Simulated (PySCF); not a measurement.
# C₆H₈S: runs on many settings, part 2 of 2

PySCF 2.14.0. Atoms count from 0. The steps go on from the part before.

## (4) Shielding tensors: PBE0/pcseg-1

Job settings and geometry (Å):

```
{"job": {"kind": "nmr", "xc": "PBE0", "basis": "pcseg-1", "pop": false, "scf": {"level_shift": 0.2}}, "charge": 0, "multiplicity": 1}
C      1.646678     1.887269     0.670981
C      1.542958     0.770609     0.252142
C      1.392098    -0.568997    -0.271079
C     -0.021486    -0.815487    -0.844389
C     -1.034276    -0.837185     0.254958
C     -1.733981     0.436420     0.558707
S     -1.300001    -2.192500     1.112751
H      1.757100     2.860053     1.047549
H      2.126627    -0.719868    -1.066640
H      1.587596    -1.292802     0.525037
H     -0.011538    -1.784690    -1.346248
H     -0.255256    -0.032323    -1.568606
H     -2.406764     0.320266     1.404134
H     -2.301324     0.769692    -0.311532
H     -0.992844     1.207531     0.779230
```

Level: GIAO PBE0/pcseg-1 NMR shielding, non-relativistic, gas phase.

The log of the run:

```text
final grid: 121976 points
cycle   1  E = -630.9755738343  dE =  9.107e-01  |g| = 5.056e-01  |ddm| = 4.105e+00
cycle   2  E = -630.9807941765  dE = -5.220e-03  |g| = 5.798e-01  |ddm| = 1.386e+00
cycle   3  E = -631.0562835296  dE = -7.549e-02  |g| = 1.558e-01  |ddm| = 5.335e-01
cycle   4  E = -631.0632039106  dE = -6.920e-03  |g| = 4.591e-02  |ddm| = 2.419e-01
cycle   5  E = -631.0637949497  dE = -5.910e-04  |g| = 1.217e-02  |ddm| = 6.841e-02
cycle   6  E = -631.0638347951  dE = -3.985e-05  |g| = 4.820e-03  |ddm| = 2.037e-02
cycle   7  E = -631.0638410584  dE = -6.263e-06  |g| = 1.939e-03  |ddm| = 5.865e-03
cycle   8  E = -631.0638421867  dE = -1.128e-06  |g| = 6.776e-04  |ddm| = 2.549e-03
cycle   9  E = -631.0638423720  dE = -1.853e-07  |g| = 1.797e-04  |ddm| = 1.227e-03
cycle  10  E = -631.0638424021  dE = -3.005e-08  |g| = 6.582e-05  |ddm| = 5.497e-04
cycle  11  E = -631.0638424107  dE = -8.619e-09  |g| = 4.013e-05  |ddm| = 2.869e-04
cycle  12  E = -631.0638424139  dE = -3.162e-09  |g| = 2.603e-05  |ddm| = 1.651e-04
cycle  13  E = -631.0638424153  dE = -1.445e-09  |g| = 1.453e-05  |ddm| = 1.195e-04
cycle  14  E = -631.0638424159  dE = -5.673e-10  |g| = 1.023e-05  |ddm| = 7.898e-05
level shift removed, Fock matrix diagonalised once more
converged SCF energy = -631.0638424159

GIAO shielding tensors (ppm)
atom      isotropic    diamagn.    paramagn.     s11        s22        s33       span
  0 C      122.038     266.331    -144.293     57.665     62.464    245.983    188.317
  1 C      110.107     257.285    -147.177     14.747     23.984    291.591    276.844
  2 C      168.437     248.049     -79.612    153.734    167.937    183.640     29.906
  3 C      141.479     249.961    -108.482    121.608    137.894    164.934     43.327
  4 C      -84.351     254.961    -339.312   -257.233   -149.112    153.292    410.526
  5 C      147.597     249.129    -101.532    123.724    130.017    189.051     65.327
  6 S     -466.838    1058.395   -1525.233  -1609.198   -369.835    578.518   2187.715
  7 H       30.150      34.414      -4.264     24.969     25.523     39.958     14.989
  8 H       28.992      27.368       1.625     23.681     28.171     35.125     11.445
  9 H       29.257      28.453       0.804     25.293     28.052     34.426      9.133
 10 H       28.722      31.238      -2.516     25.099     27.936     33.131      8.032
 11 H       28.613      31.274      -2.661     26.592     28.359     30.889      4.297
 12 H       28.497      29.705      -1.209     25.121     28.385     31.983      6.862
 13 H       28.817      29.097      -0.281     25.896     27.822     32.732      6.837
 14 H       27.751      30.477      -2.727     23.714     28.063     31.476      7.762
```

Run time: 28 s. Hardware: 1 thread of Arm Neoverse N1, shared host; peak memory 0.85 GiB.

Shifts follow as δ = σ(reference) − σ, with reference shieldings (ppm) from runs at the same level and on the same kind of geometry: 1H TMS 31.87, 13C TMS 197.0. The references are single molecules in the gas phase. Atoms listed in one row are averaged.

```csv
atoms,environment,σ (ppm),δ (ppm)
C4,thiocarbonyl carbon,-84.4,281.3
C1,alkyne carbon,110.1,86.9
C0,terminal alkyne carbon,122.0,74.9
C3,sp3 CH2,141.5,55.5
C5,methyl carbon,147.6,49.4
C2,propargylic sp3 CH2,168.4,28.5
"H12, H13, H14",hydrogen on a methyl carbon,28.35,3.52
"H10, H11",hydrogen on an sp3 CH2,28.67,3.21
"H8, H9",hydrogen on a propargylic sp3 CH2,29.12,2.75
H7,hydrogen on a terminal alkyne carbon,30.15,1.72
S6,thione sulfur,-467,–
```

## (5) NMR shieldings: PBE0/pcSseg-1

Same as in step 4 but for these lines:

```diff
@@ -1,2 +1,2 @@
-{"job": {"kind": "nmr", "xc": "PBE0", "basis": "pcseg-1", "pop": false, "scf": {"level_shift": 0.2}}, "charge": 0, "multiplicity": 1}
+{"job": {"kind": "nmr", "xc": "PBE0", "basis": "pcSseg-1", "pop": false, "scf": {"damp": 2.0, "max_cycle": 69}}, "charge": 0, "multiplicity": 1}
 C      1.646678     1.887269     0.670981
```

Method: GIAO PBE0/pcSseg-1 NMR shielding, non-relativistic, gas phase.

The log of the run:

```text
damping 2.00 in the first 6 cycles
final grid: 121976 points
cycle   1  E = -631.0279893339  dE =  8.647e-01  |g| = 4.372e-01  |ddm| = 3.693e+00
cycle   2  E = -630.5400011888  dE =  4.880e-01  |g| = 1.377e+00  |ddm| = 1.165e+00
cycle   3  E = -620.8734553346  dE =  9.667e+00  |g| = 5.680e+00  |ddm| = 4.114e+00
cycle   4  E = -503.5474992582  dE =  1.173e+02  |g| = 1.771e+01  |ddm| = 1.515e+01
cycle   5  E = -188.2795149044  dE =  3.153e+02  |g| = 1.292e+01  |ddm| = 1.461e+02
cycle   6  E = -398.4259656630  dE = -2.101e+02  |g| = 2.036e+01  |ddm| = 1.542e+02
cycle   7  E = -109.7193223870  dE =  2.887e+02  |g| = 2.694e+01  |ddm| = 1.236e+02
cycle   8  E = -586.4188531531  dE = -4.767e+02  |g| = 9.466e+00  |ddm| = 1.362e+02
cycle   9  E = -590.8362479411  dE = -4.417e+00  |g| = 1.008e+01  |ddm| = 9.941e+01
cycle  10  E = -626.8911959014  dE = -3.605e+01  |g| = 3.486e+00  |ddm| = 1.780e+01
cycle  11  E = -617.0105642523  dE =  9.881e+00  |g| = 4.787e+00  |ddm| = 1.737e+01
cycle  12  E = -630.7093642776  dE = -1.370e+01  |g| = 1.048e+00  |ddm| = 1.609e+01
cycle  13  E = -630.6093313281  dE =  1.000e-01  |g| = 1.292e+00  |ddm| = 2.716e+00
cycle  14  E = -631.0716874667  dE = -4.624e-01  |g| = 2.109e-01  |ddm| = 1.496e+00
cycle  15  E = -631.0787724252  dE = -7.085e-03  |g| = 1.297e-01  |ddm| = 2.805e-01
cycle  16  E = -631.0830187000  dE = -4.246e-03  |g| = 3.583e-02  |ddm| = 1.362e-01
cycle  17  E = -631.0833243201  dE = -3.056e-04  |g| = 7.005e-03  |ddm| = 3.105e-02
cycle  18  E = -631.0833361697  dE = -1.185e-05  |g| = 2.174e-03  |ddm| = 7.697e-03
cycle  19  E = -631.0833373119  dE = -1.142e-06  |g| = 6.164e-04  |ddm| = 2.753e-03
cycle  20  E = -631.0833374016  dE = -8.970e-08  |g| = 2.462e-04  |ddm| = 9.578e-04
cycle  21  E = -631.0833374182  dE = -1.660e-08  |g| = 3.629e-05  |ddm| = 2.919e-04
cycle  22  E = -631.0833374186  dE = -3.938e-10  |g| = 1.418e-05  |ddm| = 7.587e-05
converged SCF energy = -631.0833374186

GIAO shielding tensors (ppm)
atom      isotropic    diamagn.    paramagn.     s11        s22        s33       span
  0 C      107.623     256.919    -149.296     36.287     40.920    245.661    209.374
  1 C       97.004     264.534    -167.530     -5.419      4.396    292.033    297.452
  2 C      159.780     247.625     -87.845    145.923    159.155    174.262     28.339
  3 C      132.743     249.750    -117.007    112.478    130.508    155.241     42.763
  4 C      -94.118     259.601    -353.720   -271.404   -157.244    146.294    417.698
  5 C      137.459     248.384    -110.925    111.775    121.579    179.024     67.248
  6 S     -464.828    1057.003   -1521.831  -1579.705   -389.497    574.717   2154.422
  7 H       30.049      33.822      -3.773     24.808     25.349     39.991     15.184
  8 H       28.895      27.298       1.597     23.521     28.066     35.098     11.577
  9 H       29.145      28.562       0.583     25.067     27.931     34.436      9.369
 10 H       28.615      31.049      -2.434     25.031     27.800     33.014      7.983
 11 H       28.472      31.623      -3.151     26.411     28.210     30.794      4.383
 12 H       28.421      29.774      -1.353     25.021     28.251     31.990      6.970
 13 H       28.707      29.218      -0.510     25.687     27.786     32.648      6.961
 14 H       27.621      30.559      -2.938     23.621     27.909     31.333      7.712
```

It took 44 s on 1 thread of Arm Neoverse N1, shared host; peak memory 0.85 GiB.

Despite a damping factor outside the range 0 to 1, the SCF converged in 22 cycles.

Key values: δ C4 281.0, C1 89.9, C0 79.3, C3 54.2, H12 3.47, H10 3.17 ppm (means over like atoms).

## (6) Ultraviolet spectrum: PBE0/6-311G**

Job settings and geometry (Å):

```
{"job": {"kind": "uv", "xc": "PBE0", "basis": "6-311G**", "nstates": 12, "ntriplets": 2, "tda": true, "scf": {"guess": "random", "max_cycle": 96}}, "charge": 0, "multiplicity": 1}
C      1.597278     1.830651     0.650852
C      1.496669     0.747491     0.244578
C      1.350335    -0.551927    -0.262947
C     -0.020841    -0.791022    -0.819057
C     -1.003248    -0.812069     0.247309
C     -1.681962     0.423327     0.541946
S     -1.261001    -2.126725     1.079368
H      1.704387     2.774251     1.016123
H      2.062828    -0.698272    -1.034641
H      1.539968    -1.254018     0.509286
H     -0.011192    -1.731149    -1.305861
H     -0.247598    -0.031353    -1.521548
H     -2.334561     0.310658     1.362010
H     -2.232284     0.746601    -0.302186
H     -0.963059     1.171305     0.755853
```

Method: TDA PBE0/6-311G**, vertical, gas phase, core orbitals frozen in the response.

The log of the run:

```text
start from random orthonormal orbitals
final grid: 121976 points
cycle   1  E = -450.2188180667  dE = -3.867e+02  |g| = 3.749e+01  |ddm| = 4.369e+03
cycle   2  E = -345.1386314864  dE =  1.051e+02  |g| = 2.084e+01  |ddm| = 6.332e+01
cycle   3  E = -492.4558338731  dE = -1.473e+02  |g| = 2.246e+01  |ddm| = 6.107e+01
cycle   4  E = -577.3230112135  dE = -8.487e+01  |g| = 1.313e+01  |ddm| = 5.200e+01
cycle   5  E = -605.7769984729  dE = -2.845e+01  |g| = 7.619e+00  |ddm| = 5.574e+01
cycle   6  E = -564.7311478746  dE =  4.105e+01  |g| = 1.379e+01  |ddm| = 4.679e+01
cycle   7  E = -612.5883836486  dE = -4.786e+01  |g| = 6.733e+00  |ddm| = 3.241e+01
cycle   8  E = -627.3630963721  dE = -1.477e+01  |g| = 3.483e+00  |ddm| = 1.338e+01
cycle   9  E = -624.6216028043  dE =  2.741e+00  |g| = 3.389e+00  |ddm| = 1.265e+01
cycle  10  E = -631.0012086947  dE = -6.380e+00  |g| = 7.388e-01  |ddm| = 9.948e+00
cycle  11  E = -631.0623402658  dE = -6.113e-02  |g| = 6.392e-01  |ddm| = 1.999e+00
cycle  12  E = -631.1638853855  dE = -1.015e-01  |g| = 1.673e-01  |ddm| = 8.644e-01
cycle  13  E = -631.1709969460  dE = -7.112e-03  |g| = 9.102e-02  |ddm| = 2.845e-01
cycle  14  E = -631.1725321673  dE = -1.535e-03  |g| = 4.146e-02  |ddm| = 8.972e-02
cycle  15  E = -631.1729065589  dE = -3.744e-04  |g| = 1.468e-02  |ddm| = 3.599e-02
cycle  16  E = -631.1729594870  dE = -5.293e-05  |g| = 1.722e-03  |ddm| = 1.270e-02
cycle  17  E = -631.1729601043  dE = -6.173e-07  |g| = 6.705e-04  |ddm| = 2.121e-03
cycle  18  E = -631.1729602110  dE = -1.067e-07  |g| = 9.143e-05  |ddm| = 6.873e-04
cycle  19  E = -631.1729602131  dE = -2.138e-09  |g| = 2.689e-05  |ddm| = 1.247e-04
cycle  20  E = -631.1729602133  dE = -1.875e-10  |g| = 1.209e-05  |ddm| = 5.283e-05
converged SCF energy = -631.1729602133

Static polarisability (au): isotropic 75.210, principal 56.789 68.642 100.199

Singlet excitations
state   eV       nm        f      main configurations
  1   2.7708    447.5   0.00006   H->L 1.00
  2   5.3113    233.4   0.04892   H-1->L 0.63, H-2->L 0.23, H-3->L 0.12
  3   5.4474    227.6   0.05207   H-2->L 0.76, H-1->L 0.16
  4   6.3955    193.9   0.03363   H->L+1 0.81, H-3->L 0.13
  5   6.5915    188.1   0.21415   H-3->L 0.49, H->L+1 0.16, H-1->L 0.12
  6   6.6743    185.8   0.01037   H-4->L 0.92
  7   6.8698    180.5   0.04806   H->L+2 0.88
  8   7.1305    173.9   0.00468   H->L+3 0.62, H-5->L 0.33
  9   7.1931    172.4   0.01995   H-2->L+1 0.49, H-5->L 0.17, H->L+3 0.09
 10   7.2050    172.1   0.03074   H-5->L 0.43, H-2->L+1 0.21, H->L+3 0.21
 11   7.4406    166.6   0.00711   H-1->L+1 0.47, H-2->L+2 0.34
 12   7.5168    164.9   0.00429   H->L+6 0.82

Triplet excitations (Tamm-Dancoff, eV): 2.2775 3.5239
```

It took 53 s on 1 thread of Arm Neoverse N1, shared host; peak memory 0.8 GiB.

All coordinates were scaled by 0.97, so these values belong to a distorted geometry and are kept out of the summary. Its HOMO lies at -6.28 eV, against -6.37 eV in step 4 (PBE0/pcseg-1), a different level, so the two don't compare directly.

## (7) Run by run: NMR shifts

Shifts (ppm) of some atoms, chosen among heavy atoms and hydrogens apart, means over like atoms, with basis size and wall time:

```csv
run,C4,C1,C0,C3,C2,H8,H7,functions,time
PBE0/pcseg-1,281.3,86.9,74.9,55.5,28.5,2.75,1.72,142,28 s
PBE0/pcSseg-1,281.0,89.9,79.3,54.2,27.1,2.70,1.67,166,44 s
```

## (8) Summary of results

What follows sums up all 2 parts.

```
                                                             quantity                                            value
                                13C shifts against TMS (PBE0/pcseg-1)          281.3, 86.9, 74.9, 55.5, 49.4, 28.5 ppm
1H shifts against TMS (PBE0/pcseg-1, means over atoms taken as alike)                       3.52, 3.21, 2.75, 1.72 ppm
                                       shieldings of S (PBE0/pcseg-1)                                    S6 -466.8 ppm
                                             range of the shift of C0                                 74.9 to 79.3 ppm
                                        property runs in this session  5, of which 1 failed and 2 gave unsound results
```

**Reading.** Single values in the summary come from the first sound run of each kind (PBE0/pcseg-1), which need not be the best level. At PBE0/pcseg-1: Shielding is most anisotropic at S6 (span 2188 ppm, paramagnetic term -1525 ppm). Among the atoms with a shift in every run: In ppm, C0 moves most: its shift spreads over 4.4 ppm, from 74.9 (PBE0/pcseg-1) to 79.3 (PBE0/pcSseg-1).
